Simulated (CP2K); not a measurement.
**CH3AlClO (SMILES C[O][Al][Cl]) at GFN2-xTB**

What is the energy difference between two shapes of CH3AlClO at GFN2-xTB? 

The results are computed with CP2K 2026.2.

2 further runs of the same task are left out: 1 that didn't finish, 1 set aside as unsound or not needed.

## (1) The system as given

CH3AlClO: 7 atoms, total charge 0, spin state doublet. As SMILES, `C[O][Al][Cl]`. Geometry: relaxed at PBE0-D4/def2-TZVP. This is one conformer, not always the lowest.

Bond lengths: C1–O2 1.402 Å, O2–Al3 1.678 Å, Al3–Cl4 2.117 Å, C1–H5 1.094 Å, C1–H6 1.095 Å, C1–H7 1.094 Å. Angles: C1–O2–Al3 137.2°, O2–Al3–Cl4 119.4°, O2–C1–H5 109.8°, O2–C1–H6 112.2°, O2–C1–H7 109.8°, H5–C1–H6 108.4°, H5–C1–H7 108.1°, H6–C1–H7 108.4°.

## (2) A single-point energy at GFN2-xTB

The input, molecule.xyz:

```xyz
7

C      0.040800     0.884800     0.297300
O      0.872500    -0.061600    -0.318100
Al     0.754800    -1.652600    -0.837000
Cl    -1.070300    -2.695900    -0.586200
H     -0.047400     1.769900    -0.339800
H     -0.964500     0.492600     0.485800
H      0.475300     1.194800     1.252400
```

The input, calc.inp:

```
&GLOBAL
  PROJECT_NAME calc
  RUN_TYPE ENERGY
  PRINT_LEVEL MEDIUM
&END

&FORCE_EVAL
  METHOD QUICKSTEP
  &DFT
    MULTIPLICITY 2
    SPIN_POLARIZED T
    &QS
      METHOD XTB
      EPS_DEFAULT 1.0E-10
      &XTB
        GFN_TYPE TBLITE
        &TBLITE
          METHOD GFN2
        &END
        CHECK_ATOMIC_CHARGES F
      &END
    &END
    &POISSON
      PERIODIC NONE
      POISSON_SOLVER ANALYTIC
    &END
    &SCF
      SCF_GUESS ATOMIC
      EPS_SCF 1.0E-06
      MAX_SCF 150
      ADDED_MOS 2
      &DIAGONALIZATION
        ALGORITHM STANDARD
      &END
      &MIXING
        METHOD DIRECT_P_MIXING
        ALPHA 0.4
      &END
    &END
    &PRINT
      &MOMENTS
        PERIODIC F
        REFERENCE COM
        MAX_MOMENT 1
      &END
      &MO ON
        ENERGIES T
        OCCUPATION_NUMBERS T
        NDIGITS 6
        &EACH
          QS_SCF 0
        &END
        ADD_LAST NUMERIC
      &END
      &HIRSHFELD OFF
      &END
    &END
  &END
  &SUBSYS
    &CELL
      ABC 11.9 14.5 12.1
      PERIODIC NONE
    &END
    &TOPOLOGY
      COORD_FILE_NAME molecule.xyz
      COORD_FILE_FORMAT XYZ
      &CENTER_COORDINATES
      &END
    &END
  &END
&END
```

The run is started by

```console
$ OMP_NUM_THREADS=1 cp2k.psmp calc.inp > calc.out
```

Output:

```text
CP2K| version string:                                       CP2K version 2026.2
[...]
 GLOBAL| Method name                                                        CP2K
[...]
 GLOBAL| Run type                                                         ENERGY
[...]
                             - Atoms:                                          7
[...]
                             - Spherical basis functions:                     29
[...]
 Number of electrons:                                                         12
[...]
  *** SCF run converged in    20 steps ***
[...]
  Fermi energy:                                                -0.34160725737742
[...]
 TB_DIPOLE| Moment [Debye]          0.94875457       0.65239650      -0.08989075
 TB_DIPOLE| Derivative [a.u.]       0.00000000       0.00000000       0.00000000
[...]
 ENERGY| Total FORCE_EVAL ( QS ) energy [hartree]            -13.424710502210578
[...]
```

Wall time 0.26 s (1 thread of Arm Neoverse V2, shared host).

## (3) The distorted shape at the same level

The input, molecule.xyz:

```xyz
7

C      0.032076     0.869527     0.283138
O      0.890862    -0.043943    -0.337000
Al     0.743380    -1.694038    -0.853470
Cl    -1.057200    -2.684882    -0.596734
H     -0.070187     1.756553    -0.309396
H     -0.947476     0.496594     0.483889
H      0.476293     1.200076     1.277351
```

The input, gas.inp:

```
&GLOBAL
   PROJECT_NAME gas
   RUN_TYPE ENERGY
   PRINT_LEVEL MEDIUM
&END

&FORCE_EVAL
   METHOD QS
   &DFT
      MULTIPLICITY 2
      LSD T
      # Quickstep
      &QS
         METHOD XTB
         EPS_DEFAULT 1.0E-10
         &XTB
            GFN_TYPE TBLITE
            &TBLITE
               METHOD GFN2
            &END
            CHECK_ATOMIC_CHARGES F
         &END
      &END
      &POISSON
         PERIODIC NONE
         POISSON_SOLVER ANALYTIC
      &END
      # self-consistent field
      &SCF
         SCF_GUESS ATOMIC
         EPS_SCF 1.0E-06
         MAX_SCF 150
         ADDED_MOS 2
         &DIAGONALIZATION
            ALGORITHM STANDARD
         &END
         &MIXING
            METHOD DIRECT_P_MIXING
            ALPHA 0.4
         &END
      &END
      &PRINT
         &MOMENTS
            PERIODIC F
            REFERENCE COM
            MAX_MOMENT 1
         &END
         &MO ON
            ENERGIES T
            OCCUPATION_NUMBERS T
            NDIGITS 6
            &EACH
               QS_SCF 0
            &END
            ADD_LAST NUMERIC
         &END
         &HIRSHFELD OFF
         &END
      &END
   &END
   # atoms, cell and kinds
   &SUBSYS
      &CELL
         ABC 11.9 14.4 12.1
         PERIODIC NONE
      &END
      &TOPOLOGY
         COORD_FILE_NAME molecule.xyz
         COORD_FILE_FORMAT XYZ
         &CENTER_COORDINATES
         &END
      &END
   &END
&END
```

The run is started by

```console
$ OMP_NUM_THREADS=1 cp2k.psmp -i gas.inp -o gas.out
```

Output:

```text
CP2K| version string:                                       CP2K version 2026.2
[...]
 GLOBAL| Method name                                                        CP2K
[...]
 GLOBAL| Run type                                                         ENERGY
[...]
                             - Atoms:                                          7
[...]
                             - Spherical basis functions:                     29
[...]
 Number of electrons:                                                         12
[...]
  *** SCF run converged in    20 steps ***
[...]
  Fermi energy:                                                -0.34203781681744
[...]
 TB_DIPOLE| Moment [Debye]          0.71333059       0.23093224      -0.18015829
 TB_DIPOLE| Derivative [a.u.]       0.00000000       0.00000000       0.00000000
[...]
 ENERGY| Total FORCE_EVAL ( QS ) energy [hartree]            -13.421287579522222
[...]
```

Run time: 0.26 s. Hardware: 1 thread of Arm Neoverse V2, shared host.

## (4) Outcome

At GFN2-xTB:

```
                                                  quantity         value
                                 first shape: total energy  -13.42471 Eh
    first shape: dipole moment (from atomic charges alone)        1.15 D
           first shape: HOMO energy (highest over α and β)      -9.55 eV
            first shape: LUMO energy (lowest over α and β)      -9.04 eV
                             distorted shape: total energy  -13.42129 Eh
distorted shape: dipole moment (from atomic charges alone)        0.77 D
       distorted shape: HOMO energy (highest over α and β)      -9.57 eV
        distorted shape: LUMO energy (lowest over α and β)      -9.05 eV
                    energy change with the atoms displaced      0.093 eV
```

In words: With the atoms displaced the energy rises by 0.09 eV (2.1 kcal/mol). The first shape isn't relaxed at this level, so the change isn't measured from a minimum. The dipole (first shape) comes from point charges on the atoms alone, without atomic dipoles, so it is partial. The dipole (distorted shape) comes from point charges on the atoms alone, without atomic dipoles, so it is partial.
